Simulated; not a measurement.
# BiSbO3: the cost of one run

Program: an electronic-structure code. Level of theory: DFT PBE, scalar-relativistic, plane waves, PAW. These are calculated values, not measurements.

1 further run of the same task is left out (it didn't finish).

## (1) The structure to begin with

The structure is hexagonal, space group P-6m2 (No. 187). Conventional cell: a = 4.257 Å, b = 4.257 Å, c = 5.109 Å, α = 90.00°, β = 90.00°, γ = 120.00°. Sb (site symmetry -6m2) has 9 O at 2.46 to 2.77 Å as nearest neighbours. Bi (site symmetry -6m2) has 8 O at 2.55 to 2.77 Å as nearest neighbours. O (site symmetry 3m) has 5 O at 2.54 to 2.77 Å and 3 Sb at 2.77 Å and 3 Bi at 2.77 Å as nearest neighbours. O (site symmetry -6m2) is surrounded by 3 Sb at 2.46 Å and 2 Bi at 2.55 Å.

Structure file:

```xyz
5
Lattice="4.2566 0.0000 0.0000 -2.1283 3.6863 0.0000 0.0000 0.0000 5.1088" Properties=species:S:1:pos:R:3 pbc="T T T"
Sb    0.0000    2.4576    0.0000
Bi    0.0000    0.0000    2.5544
O     2.1283    1.2288    1.2717
O     2.1283    1.2288    3.8371
O     0.0000    0.0000    0.0000
```

A structure generator made this guess: species swapped into a database cell of GaFe3As (P-6m2, No. 187), with Sb on the Ga sites, O on the Fe sites and Bi on the As sites. Its size is a rough estimate.

## (2) A first look at the guess

Input file input.yaml:

```yaml
crystal:
  lattice:
    - [4.25661923, 0.0, 0.0]
    - [-2.12830961, 3.68634039, 0.0]
    - [0.0, 0.0, 5.1088003]
  atoms:
    - { symbol: Sb, position: [0.33333333, 0.66666667, 0.0] }
    - { symbol: Bi, position: [0.0, 0.0, 0.5] }
    - { symbol: O, position: [0.66666667, 0.33333333, 0.248919] }
    - { symbol: O, position: [0.66666667, 0.33333333, 0.751081] }
    - { symbol: O, position: [0.0, 0.0, 0.0] }
basis:
  ecutwfc: 420
kpoints:
  mp_grid: { grid: [6, 6, 4] }
hamiltonian:
  xc: pbe
scf:
  occupations: { method: gaussian, width: 0.1 }
  lower_state_search: "off"
output:
  forces: true
  stress: true
  eigenvalues: true
```

The run is started by

```bash
$ dft run input.yaml --threads 1 --pin off --max-ram 2560MiB --backend cpu --events-out ev --progress --plain --runs-dir out
```

Q: Estimate wall time and peak memory on 1 thread of Arm Neoverse V2, shared host.

About 4.4 s, with a peak of 0.32 GiB.
